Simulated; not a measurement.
# RaSe (NiAs type): a single-point run

The task is a single-point run on RaSe (NiAs type). The structure is shown as the input types it.

Method: DFT PBEsol, scalar-relativistic, plane waves, PAW.

## Step 1: The system as given

The structure is hexagonal, space group P6_3/mmc (No. 194). Conventional cell: a = 4.657 Å, b = 4.657 Å, c = 8.192 Å, α = 90.00°, β = 90.00°, γ = 120.00°. Around Ra (site symmetry -3m) lie 6 Se at 3.38 Å. Se (site symmetry -6m2) is surrounded by 6 Ra at 3.38 Å.

As a file:

```
Ra Se
1.0
     4.65689    0.00000    0.00000
    -2.32845    4.03299    0.00000
     0.00000    0.00000    8.19250
Ra Se
2 2
Direct
  0.00000 0.00000 0.00000
  0.00000 0.00000 0.50000
  0.33333 0.66667 0.25000
  0.66667 0.33333 0.75000
```

## Step 2: The run

Contents of input.yaml:

```yaml
crystal:
  lattice:
    - [4.656894585879, 2.886752898315e-11, 0.0]
    - [-2.328447292965, 4.032989014103, 0.0]
    - [0.0, 0.0, 8.192499287]
  atoms:
    - { symbol: Ra, position: [0.0, 0.0, 0.0] }
    - { symbol: Ra, position: [0.0, 0.0, 0.5] }
    - { symbol: Se, position: [0.3333333333333, 0.6666666666667, 0.25] }
    - { symbol: Se, position: [0.6666666666667, 0.3333333333333, 0.75] }
basis:
  ecutwfc: 600
  ecutrho_ratio: 5
kpoints:
  mp_grid: { grid: [6, 6, 4] }
hamiltonian:
  xc: pbesol
scf:
  occupations: { method: gaussian, width: 0.05 }
  max_iter: 2.5
output:
  forces: true
  stress: true
```

On the command line:

```
$ dft run input.yaml --threads 4 --pin off --max-ram 4096MiB --backend cpu --events-out ev --progress --plain --runs-dir out
```

What happens when this is run?

Nothing was computed: the input was turned down at the start. The line that matters: «line 20 column 13: invalid u64»

Look at the input: scf.max_iter is 2.5. A value has the wrong type for its key.

The cure: delete scf.max_iter (the default then holds).

Cost: the run behind this (4 atoms in its input) lasted 0.04 s of wall time on 4 threads of AMD EPYC 7R43 (Zen 3). The host was shared with other jobs. The program was a development build.
